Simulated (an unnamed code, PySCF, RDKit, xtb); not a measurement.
**Solving MgCOF2, step by step**

Only the formula MgCOF2 is given. Aim: find the structure of lowest free energy at 298.15 K, then its properties.

The funnel: GFN2-xTB relaxations, single points with a density functional, relaxations at B3LYP-D3(BJ)/def2-SVP, harmonic vibrations, and a last energy at a higher level. All values are calculated.

7 further runs of the same task are left out: 7 set aside as unsound or not needed.

### Step 1. Candidates

All bonding patterns within simple valence rules are listed by program: one Lewis structure each, at most two rings and one unusual centre or charged pair. O–O, O–halogen and N–halogen bonds and N–N–N chains are not drawn. That gives 6 candidates.

```tsv
label	SMILES	spin
c026	F[C][O][Mg][F]	singlet
c210	F[C]1(F)[O][Mg]1	singlet
c292	O=[C+][Mg-]([F])[F]	singlet
c618	F[C][O][Mg][F]	triplet
c698	F[C+]1[O][Mg-]1[F]	singlet
c992	O=[C](F)[Mg][F]	singlet
```

Candidates are built by distance geometry, with a force field where one applies, in up to four conformers (letters a to d). 16 starts with atoms placed at random are added, to find patterns that the rules miss.

### Step 2. Cheap relaxation of all starts

All 22 starts are relaxed the same way. One of them, c571 (atoms placed at random), in full:

File start.xyz:

```xyz
5
c571
C      0.511830    -1.372350    -1.309990
F      0.124240    -1.242480     0.353110
F      0.920280    -0.035820     0.048630
Mg    -0.814870     0.266290    -1.706780
O     -0.043780     0.296650     0.677750
```

On the command line:

```sh
xtb start.xyz --gfn 2 --opt
```

Log (excerpt; [...] marks lines left out):

```text
* xtb version 6.7.1
[...]
          :  # basis functions                  26          :
[...]
          :  # electrons                        26          :
[...]
          :  Hamiltonian                  GFN2-xTB          :
[...]
          :  net charge                          0          :
          :  unpaired electrons                  0          :
[...]
   *** convergence criteria satisfied after 45 iterations ***
[...]
   *** GEOMETRY OPTIMIZATION CONVERGED AFTER 53 ITERATIONS ***
[...]
   *** convergence criteria satisfied after 3 iterations ***
[...]
         ::                     SUMMARY                     ::
         :::::::::::::::::::::::::::::::::::::::::::::::::::::
         :: total energy             -16.220495021339 Eh    ::
         :: gradient norm              0.000405902019 Eh/a0 ::
         :: HOMO-LUMO gap              1.728775061717 eV    ::
         ::.................................................::
         :: SCC energy               -16.278456912297 Eh    ::
         :: -> isotropic ES            0.056234581988 Eh    ::
         :: -> anisotropic ES          0.001367605603 Eh    ::
         :: -> anisotropic XC         -0.007958663283 Eh    ::
         :: -> dispersion             -0.002151201456 Eh    ::
         :: repulsion energy           0.057961890958 Eh    ::
         :: add. restraining           0.000000000000 Eh    ::
         :: total charge               0.000000000000 e     ::
         :::::::::::::::::::::::::::::::::::::::::::::::::::::
[...]
        13        2.0000           -0.3544036              -9.6438 (HOMO)
        14                         -0.2908723              -7.9150 (LUMO)
[...]
     #   Z          covCN         q      C6AA      α(0)
     1   6 C        3.217     0.418    19.488     7.180
     2   9 F        1.120    -0.212    11.349     3.981
     3   9 F        1.136    -0.215    11.379     3.986
     4  12 Mg       1.523     0.361   117.269    26.070
     5   8 O        0.884    -0.352    20.736     6.106
[...]
     #   Z sym  total        # sym  WBO       # sym  WBO       # sym  WBO
 ---------------------------------------------------------------------------
     1   6 C    3.839 --     5 O    1.653     2 F    0.812     3 F    0.804
                             4 Mg   0.569
     2   9 F    1.181 --     1 C    0.812     4 Mg   0.245
     3   9 F    1.179 --     1 C    0.804     4 Mg   0.251
     4  12 Mg   1.423 --     1 C    0.569     5 O    0.357     3 F    0.251
                             2 F    0.245
     5   8 O    2.184 --     1 C    1.653     4 Mg   0.357
 ---------------------------------------------------------------------------
[...]
molecular dipole:
                 x           y           z       tot (Debye)
 q only:       -0.798       0.253      -1.642
   full:       -0.759       0.155      -1.759       4.886
molecular quadrupole (traceless):
[...]
          | TOTAL ENERGY              -16.220495021339 Eh   |
          | GRADIENT NORM               0.000405902019 Eh/α |
          | HOMO-LUMO GAP               1.728775061717 eV   |
           -------------------------------------------------
[...]
```

### Step 3. The minima found

20 of the 22 relaxations converged; 11 ended on a minimum already found. 9 distinct structures remain:

```tsv
label	start	SMILES after	spin	energy (kcal/mol)	note
c769	random	[C][O][Mg]([F])[F] ‡	singlet	0.0	
c992a	drawn and random	[O][C][Mg]([F])[F] ‡	singlet	0.2	bonds changed
c170	random and drawn	[F][Mg]1([F])[C][O]1 ‡	singlet	0.5	
c414	random and drawn	O=[C](F)[Mg][F]	singlet	13.9	
c925	random	O=[C](F)[Mg][F]	singlet	14.1	
c571	random and drawn	[O][C]([F])([F])[Mg] ‡	singlet	36.5	
c618a	drawn	[F][C]1[O][Mg]1[F] ‡	triplet	55.4	bonds changed
c403	random	[F][C][Mg]1[O][F]1 ‡	singlet	183.7	
c002	random	[O][F][C][Mg][F] ‡	singlet	236.0
```

‡ marks the bonded skeleton alone, with all bonds drawn single: no Lewis structure was assigned that passes a check against the bond lengths.

GFN2-xTB has no spin polarisation, so it can't rank spin states and is rough for open shells.

### Step 4. Screening with a density functional

A choice of the minima (the low ones first, few conformers of a pattern, up to a cap) and the lowest that fell apart get a single point at r2SCAN-D4/def2-SVP on the tight-binding geometry, and one at HF/STO-3G for comparison. The lowest singlets are also tried as triplets at the same geometry (label ending in t). The first, c769:

File input.yaml:

```yaml
crystal:
  periodic: [false, false, false]
  atoms:
    - {symbol: C, position_ang: [1.729335, -0.237482, -1.099955]}
    - {symbol: F, position_ang: [-0.146074, 0.321615, 1.280141]}
    - {symbol: F, position_ang: [-1.337065, -0.719905, -1.397106]}
    - {symbol: Mg, position_ang: [-0.707773, 0.437731, -0.322341]}
    - {symbol: O, position_ang: [1.044478, 0.634141, -1.178839]}
basis:
  gaussian:
    orbitals: def2-SVP
magnetization:
  spin_polarized: false
hamiltonian:
  xc: {name: r2SCAN}
  dispersion: d4
scf:
  lower_state_search: off
```

On the command line:

```sh
dft run input.yaml --threads 1 --pin off --max-ram 2610MiB --events-out events.jsonl --progress --plain --runs-dir runs
```

Log (excerpt; [...] marks lines left out):

```text
Warning: RAYON_NUM_THREADS=1 ignored (pool sized by the plan → 1); use --threads N
Functional definition: r2SCAN
  name "r2SCAN"
[...]
776 factors; their error is unknown
[...]
mean field -13951.20214433 eV, -512.6972223397 hartree, gradient 5.5e-6 eV, S^2 0.000000; 0 other end points of the search recorded, 0 dependent functions left out
reference -13951.20216349 eV, -512.6972230438 hartree; 22, 22 occupied and 52, 52 virtual orbitals, 776 factors
Total energy: -13951.22150271 eV, -512.6979337469 hartree
Checks for a lower state left out: stability, starts, cluster_reference, orbital_swaps, neighbouring_geometries, increment
```

It took 4.2 s on 1 thread of AMD EPYC (Zen 3), shared host.

Relative energies in kcal/mol, each column from its lowest structure that stays in one piece:

```tsv
label	SMILES	spin	GFN2-xTB	HF/STO-3G	r2SCAN-D4/def2-SVP
c769	[C][O][Mg]([F])[F] ‡	singlet	0.0	0.0	0.0
c992a	[O][C][Mg]([F])[F] ‡	singlet	0.2	10.4	0.5
c170	[F][Mg]1([F])[C][O]1 ‡	singlet	0.5	0.4	4.4
c925	O=[C](F)[Mg][F]	singlet	14.1	15.8	26.4
c414	O=[C](F)[Mg][F]	singlet	13.9	16.6	28.8
c992at	[O][C][Mg]([F])[F] ‡	triplet	–	–	123.5
```

‡ marks the bonded skeleton alone, with all bonds drawn single: no Lewis structure was assigned that passes a check against the bond lengths.

### Step 5. Refinement at B3LYP-D3(BJ)/def2-SVP

3 candidates are relaxed at B3LYP-D3(BJ)/def2-SVP (chosen among the lowest in one piece). The first, c769:

input.yaml, as its differences from that of step 4:

```diff
@@ -11,8 +11,8 @@
     orbitals: def2-SVP
-magnetization:
-  spin_polarized: false
 hamiltonian:
-  xc: {name: r2SCAN}
-  dispersion: d4
+  xc: {name: B3LYP}
+  dispersion: d3bj
 scf:
-  lower_state_search: off
+  lower_state_search: "off"
+relax:
+  f_tol: 0.003
```

On the command line:

```sh
dft run input.yaml --threads 1 --pin off --max-ram 2610MiB --events-out events.jsonl --progress --plain --runs-dir runs
```

Log (excerpt; [...] marks lines left out):

```text
Warning: RAYON_NUM_THREADS=1 ignored (pool sized by the plan → 1); use --threads N
[...]
Functional definition: B3LYP
  name "B3LYP"
[...]
734 factors; integrals over basis functions are off by at most 2.3e-4 eV
[...]
mean field -13956.44040805 eV, -512.8897249806 hartree, gradient 3.2e-6 eV, S^2 0.000000; 0 other end points of the search recorded, 0 dependent functions left out
[...]
reference -13956.44066594 eV, -512.8897344581 hartree; 22, 22 occupied and 52, 52 virtual orbitals, 734 factors
relax step   1: F+E_penalty+E_count = -13956.58650730 eV  Δ(F+E_penalty+E_count) = +0.000e0 eV  max|allowed force component| = 3.124e0 eV/Å  Δτ_max = 0.0000 Å  (15 SCF iters, accepted)
[...]
relax step   4: F+E_penalty+E_count = -13957.39137498 eV  Δ(F+E_penalty+E_count) = -1.696e-1 eV  max|allowed force component| = 8.085e-1 eV/Å  Δτ_max = 0.1997 Å  (25 SCF iters, accepted)
[...]
relax step  11: F+E_penalty+E_count = -13957.47345468 eV  Δ(F+E_penalty+E_count) = -2.511e-4 eV  max|allowed force component| = 4.197e-3 eV/Å  Δτ_max = 0.0212 Å  (19 SCF iters, accepted)
[...]
relax step  12: F+E_penalty+E_count = -13957.47346411 eV  Δ(F+E_penalty+E_count) = -9.432e-6 eV  max|allowed force component| = 4.014e-4 eV/Å  Δτ_max = 0.0042 Å  (20 SCF iters, accepted)
Total energy: -13957.47372242 eV, -512.9276985833 hartree
Atom 0 at     2.270242     0.170465    -1.516045 Å, force    -0.000273     0.000257    -0.000051 eV/Å
Atom 1 at    -0.384149     0.626600     1.489082 Å, force    -0.000076     0.000078    -0.000035 eV/Å
Atom 2 at    -1.702718    -0.542935    -1.527927 Å, force     0.000080     0.000120     0.000011 eV/Å
Atom 3 at    -0.835647     0.050270    -0.113507 Å, force    -0.000021    -0.000054     0.000046 eV/Å
Atom 4 at     1.235174     0.131699    -1.049703 Å, force     0.000290    -0.000401     0.000030 eV/Å
Dipole moment:     0.486838     0.019420    -0.220195 e Å
Checks for a lower state left out: stability, starts, cluster_reference, orbital_swaps, neighbouring_geometries, increment
```

It took 52 s on 1 thread of AMD EPYC (Zen 3), shared host.

Energy change by step (eV): 0.0000, -0.4193, -0.6353, -0.8049, -0.8448, -0.6463, -0.8659, -0.8800, -0.8809, -0.8867, -0.8869, -0.8870.

After the run. Bond lengths: F2–Mg4 1.762 Å, F3–Mg4 1.762 Å, C1–O5 1.136 Å, Mg4–O5 2.274 Å. Angles: F2–Mg4–F3 165.1°, F2–Mg4–O5 97.4°, F3–Mg4–O5 97.5°, C1–O5–Mg4 179.9°.

### Step 6. Ranking at B3LYP-D3(BJ)/def2-SVP

```tsv
label	spin	r2SCAN-D4/def2-SVP (kcal/mol)	B3LYP-D3(BJ)/def2-SVP, relaxed (kcal/mol)	time	note
c992a	singlet	0.5	0.0	49 s	
c769	singlet	0.0	3.7	52 s	
c170	singlet	4.4	3.7	65 s	same minimum as c769
```

c992a: Bond lengths: C1–Mg4 2.402 Å, F2–Mg4 1.765 Å, F3–Mg4 1.765 Å, C1–O5 1.124 Å. Angles: C1–Mg4–F2 98.8°, C1–Mg4–F3 98.8°, F2–Mg4–F3 162.4°, Mg4–C1–O5 180.0°.

c769: Bond lengths: F2–Mg4 1.762 Å, F3–Mg4 1.762 Å, C1–O5 1.136 Å, Mg4–O5 2.274 Å. Angles: F2–Mg4–F3 165.1°, F2–Mg4–O5 97.4°, F3–Mg4–O5 97.5°, C1–O5–Mg4 179.9°.

c170: Bond lengths: F2–Mg4 1.762 Å, F3–Mg4 1.762 Å, C1–O5 1.136 Å, Mg4–O5 2.274 Å. Angles: F2–Mg4–F3 165.1°, F2–Mg4–O5 97.5°, F3–Mg4–O5 97.4°, C1–O5–Mg4 179.7°.

### Step 7. Harmonic analysis of the finalists

The lowest few in one piece go on as finalists. Harmonic vibrations at B3LYP-D3(BJ)/def2-SVP test each finalist and give the zero-point energy and the thermal terms. The first, c992a:

File input.yaml:

```yaml
crystal:
  periodic: [false, false, false]
  atoms:
    - {symbol: C, position_ang: [-0.215215, 0.417307, -1.925944]}
    - {symbol: F, position_ang: [-1.326087, -2.399790, -0.920485]}
    - {symbol: F, position_ang: [-0.234431, 0.104048, 1.250733]}
    - {symbol: Mg, position_ang: [-0.723171, -0.989662, -0.046004]}
    - {symbol: O, position_ang: [0.021936, 1.074951, -2.805576]}
basis:
  gaussian: {orbitals: def2-SVP}
hamiltonian: {xc: {name: B3LYP}, dispersion: d3bj}
phonons: {}
scf: {lower_state_search: "off"}
```

On the command line:

```sh
dft run input.yaml --threads 1 --pin off --max-ram 2610MiB --events-out events.jsonl --progress --plain --runs-dir runs
```

Log (excerpt; [...] marks lines left out):

```text
Warning: RAYON_NUM_THREADS=1 ignored (pool sized by the plan → 1); use --threads N
Functional definition: B3LYP
  name "B3LYP"
[...]
732 factors; integrals over basis functions are off by at most 2.6e-4 eV
[...]
mean field -13957.50928367 eV, -512.9290054352 hartree, gradient 2.5e-6 eV, S^2 0.000000; 0 other end points of the search recorded, 0 dependent functions left out
[...]
reference -13957.50953900 eV, -512.9290148183 hartree; 22, 22 occupied and 52, 52 virtual orbitals, 732 factors
[...]
732 factors; integrals over basis functions are off by at most 2.6e-4 eV
mean field -13957.50926499 eV, -512.9290047486 hartree, gradient 2.4e-6 eV, S^2 0.000000; 0 other end points of the search recorded, 0 dependent functions left out
[...]
reference -13957.50952031 eV, -512.9290141318 hartree; 22, 22 occupied and 52, 52 virtual orbitals, 732 factors
[...]
732 factors; integrals over basis functions are off by at most 2.6e-4 eV
[...]
mean field -13957.50906017 eV, -512.9289972219 hartree, gradient 3.0e-6 eV, S^2 0.000000; 0 other end points of the search recorded, 0 dependent functions left out
[...]
reference -13957.50931551 eV, -512.9290066052 hartree; 22, 22 occupied and 52, 52 virtual orbitals, 732 factors
Total energy: -13957.63348744 eV, -512.9335698397 hartree
Atom 0 at    -0.215215     0.417307    -1.925944 Å, force    -0.000214     0.000037     0.000034 eV/Å
Atom 1 at    -1.326087    -2.399790    -0.920485 Å, force     0.000391     0.001042     0.000597 eV/Å
Atom 2 at    -0.234431     0.104048     1.250733 Å, force    -0.000324    -0.000589    -0.000918 eV/Å
Atom 3 at    -0.723171    -0.989662    -0.046004 Å, force     0.000076    -0.000273    -0.000029 eV/Å
Atom 4 at     0.021936     1.074951    -2.805576 Å, force     0.000071    -0.000218     0.000316 eV/Å
Dipole moment:     0.141040     0.390800    -0.521976 e Å
Vibrations: 32.94 137.59 144.93 231.47 238.78 272.25 571.33 869.16 2307.09 cm⁻¹, zero-point energy 0.297905 eV
Checks for a lower state left out: stability, starts, cluster_reference, orbital_swaps, neighbouring_geometries, increment
```

It took 1.8 min on 1 thread of AMD EPYC (Zen 3), shared host.

### Step 8. Thermal terms of the finalists

At 298.15 K and 1 atm, ideal gas, rigid rotor and harmonic oscillator:

```tsv
label	SMILES	spin	point group	lowest mode (cm⁻¹)	zero-point (kcal/mol)	G − E (kcal/mol)
c992a	[O][C][Mg]([F])[F] ‡	singlet	C2v	33	6.9	-12.9
c769	[C][O][Mg]([F])[F] ‡	singlet	C2v	45	6.4	-13.6
```

‡ marks the bonded skeleton alone, with all bonds drawn single: no Lewis structure was assigned that passes a check against the bond lengths.

### Step 9. The final energy

Single points at CCSD(T)/def2-TZVPP on the refined geometries decide the order.

c992a, CCSD(T)/def2-TZVPP:

input.yaml, as its differences from that of step 7:

```diff
@@ -9,5 +9,6 @@
 basis:
-  gaussian: {orbitals: def2-SVP}
-hamiltonian: {xc: {name: B3LYP}, dispersion: d3bj}
-phonons: {}
-scf: {lower_state_search: "off"}
+  gaussian:
+    orbitals: def2-TZVPP
+correlation:
+  method: ccsd_t
+  frozen_orbitals: {O: 1, Mg: 1, F: 1, C: 1}
```

On the command line:

```sh
dft run input.yaml --threads 1 --pin off --max-ram 2610MiB --events-out events.jsonl --progress --plain --runs-dir runs
```

Log (excerpt; [...] marks lines left out):

```text
Warning: RAYON_NUM_THREADS=1 ignored (pool sized by the plan → 1); use --threads N
Functional definition: HF
  name "HF"
[...]
1097 factors; integrals over basis functions are off by at most 8.2e-4 eV
[...]
mean field -13918.73005929 eV, -511.5038952248 hartree, gradient 2.8e-6 eV, S^2 0.000000; 0 other end points of the search recorded, 0 dependent functions left out
5 core orbitals not correlated: weight in the atoms' cores, before any rotation towards them, 1.000 or more for the frozen orbitals, at most 0.000 for the correlated occupied ones
reference -13918.73005929 eV, -511.5038952248 hartree; 17, 17 occupied and 134, 134 virtual orbitals, 1097 factors
second order -29.05402212 eV of doubles, -0.00000000 eV of singles
cycle   1  -28.36249312 eV  change    6.9e-1 eV  update   1.3e-1
[...]
cycle  10  -29.14276230 eV  change   -2.8e-5 eV  update   1.4e-5
perturbative correction -0.89904733 eV, -0.0330393800 hartree
Total energy: -13948.77186893 eV, -512.6079113659 hartree
```

It took 4 min on 1 thread of AMD EPYC (Zen 3), shared host; peak memory 1.4 GiB.

### Step 10. c769 at CCSD(T)/def2-TZVPP

File input.yaml:

```yaml
crystal:
  periodic: [false, false, false]
  atoms:
    - {symbol: C, position_ang: [2.270242, 0.170465, -1.516045]}
    - {symbol: F, position_ang: [-0.384149, 0.626600, 1.489082]}
    - {symbol: F, position_ang: [-1.702718, -0.542935, -1.527927]}
    - {symbol: Mg, position_ang: [-0.835647, 0.050270, -0.113507]}
    - {symbol: O, position_ang: [1.235174, 0.131699, -1.049703]}
basis:
  gaussian:
    orbitals: def2-TZVPP
correlation:
  method: ccsd_t
  frozen_orbitals: {O: 1, Mg: 1, F: 1, C: 1}
```

On the command line:

```sh
dft run input.yaml --threads 1 --pin off --max-ram 2610MiB --events-out events.jsonl --progress --plain --runs-dir runs
```

Log (excerpt; [...] marks lines left out):

```text
Warning: RAYON_NUM_THREADS=1 ignored (pool sized by the plan → 1); use --threads N
Functional definition: HF
  name "HF"
[...]
1095 factors; integrals over basis functions are off by at most 8.5e-4 eV
[...]
mean field -13918.63898391 eV, -511.5005482664 hartree, gradient 3.2e-6 eV, S^2 0.000000; 0 other end points of the search recorded, 0 dependent functions left out
5 core orbitals not correlated: weight in the atoms' cores, before any rotation towards them, 1.000 or more for the frozen orbitals, at most 0.000 for the correlated occupied ones
reference -13918.63898391 eV, -511.5005482664 hartree; 17, 17 occupied and 134, 134 virtual orbitals, 1095 factors
second order -28.87128174 eV of doubles, -0.00000000 eV of singles
cycle   1  -28.26931027 eV  change    6.0e-1 eV  update   1.3e-1
[...]
cycle   9  -29.04108258 eV  change    4.0e-5 eV  update   3.3e-5
perturbative correction -0.88565413 eV, -0.0325471889 hartree
Total energy: -13948.56572062 eV, -512.6003355554 hartree
```

Run time: 3.9 min. Hardware: 1 thread of AMD EPYC (Zen 3), shared host; peak memory 1.4 GiB.

### Step 11. Putting it together

Energies in kcal/mol from c992a; G adds the thermal terms to the CCSD(T)/def2-TZVPP energy. The columns left of the relaxed level are at the tight-binding geometries.

```tsv
label	SMILES	spin	GFN2-xTB	HF/STO-3G	r2SCAN-D4/def2-SVP	B3LYP-D3(BJ)/def2-SVP	HF/def2-TZVPP	MP2/def2-TZVPP	CCSD(T)/def2-TZVPP	G	share at equilibrium	T1
c992a	[O][C][Mg]([F])[F] ‡	singlet	0.0	0.0	0.0	0.0	0.0	0.0	0.0	0.0	99.9 %	0.014
c769	[C][O][Mg]([F])[F] ‡	singlet	-0.2	-10.4	-0.5	3.7	2.1	6.3	4.8	4.0	0.1 %	0.015
```

‡ marks the bonded skeleton alone, with all bonds drawn single: no Lewis structure was assigned that passes a check against the bond lengths.

Lowest found: c992a, `[O][C][Mg]([F])[F]` ‡, a singlet of point group C2v. Bond lengths: C1–Mg4 2.402 Å, F2–Mg4 1.765 Å, F3–Mg4 1.765 Å, C1–O5 1.124 Å. Angles: C1–Mg4–F2 98.8°, C1–Mg4–F3 98.8°, F2–Mg4–F3 162.4°, Mg4–C1–O5 180.0°.

```xyz
5

C    -0.2152    0.4173   -1.9259
F    -1.3261   -2.3998   -0.9205
F    -0.2344    0.1040    1.2507
Mg   -0.7232   -0.9897   -0.0460
O     0.0219    1.0750   -2.8056
```

‡ marks the bonded skeleton alone, with all bonds drawn single: no Lewis structure was assigned that passes a check against the bond lengths.

### Step 12. Density, orbitals and dipole (PBE0/def2-TZVPD)

File input.yaml:

```yaml
crystal:
  periodic: [false, false, false]
  atoms:
    - {symbol: C, position_ang: [-0.215215, 0.417307, -1.925944]}
    - {symbol: F, position_ang: [-1.326087, -2.399790, -0.920485]}
    - {symbol: F, position_ang: [-0.234431, 0.104048, 1.250733]}
    - {symbol: Mg, position_ang: [-0.723171, -0.989662, -0.046004]}
    - {symbol: O, position_ang: [0.021936, 1.074951, -2.805576]}
basis:
  gaussian: {orbitals: def2-TZVPD}
hamiltonian: {xc: pbe0}
output: {forces: true, orbitals: {seedname: orbitals}}
```

On the command line:

```sh
dft run input.yaml --threads 1 --pin off --max-ram 2610MiB --events-out events.jsonl --progress --plain --runs-dir runs
```

Log (excerpt; [...] marks lines left out):

```text
Warning: RAYON_NUM_THREADS=1 ignored (pool sized by the plan → 1); use --threads N
Functional definition: PBE0
  name "PBE0"
[...]
1060 factors; their error is unknown
[...]
mean field -13957.76441545 eV, -512.9383813554 hartree, gradient 3.5e-5 eV, S^2 0.000000; 0 other end points of the search recorded, 0 dependent functions left out
[...]
reference -13957.76445835 eV, -512.9383829319 hartree; 22, 22 occupied and 170, 170 virtual orbitals, 1060 factors
Total energy: -13957.76445835 eV, -512.9383829319 hartree
Atom 0 at    -0.215215     0.417307    -1.925944 Å, force     0.179888     0.499528    -0.668321 eV/Å
Atom 1 at    -1.326087    -2.399790    -0.920485 Å, force     0.047739     0.114087     0.041601 eV/Å
Atom 2 at    -0.234431     0.104048     1.250733 Å, force    -0.028978    -0.061869    -0.111000 eV/Å
Atom 3 at    -0.723171    -0.989662    -0.046004 Å, force     0.000130    -0.000105    -0.000232 eV/Å
Atom 4 at     0.021936     1.074951    -2.805576 Å, force    -0.198779    -0.551640     0.737952 eV/Å
Dipole moment:     0.136483     0.378164    -0.505071 e Å
```

Wall time 17 s (1 thread of AMD EPYC (Zen 3), shared host); peak memory 0.39 GiB.

(Part 1 of 2 ends here.)
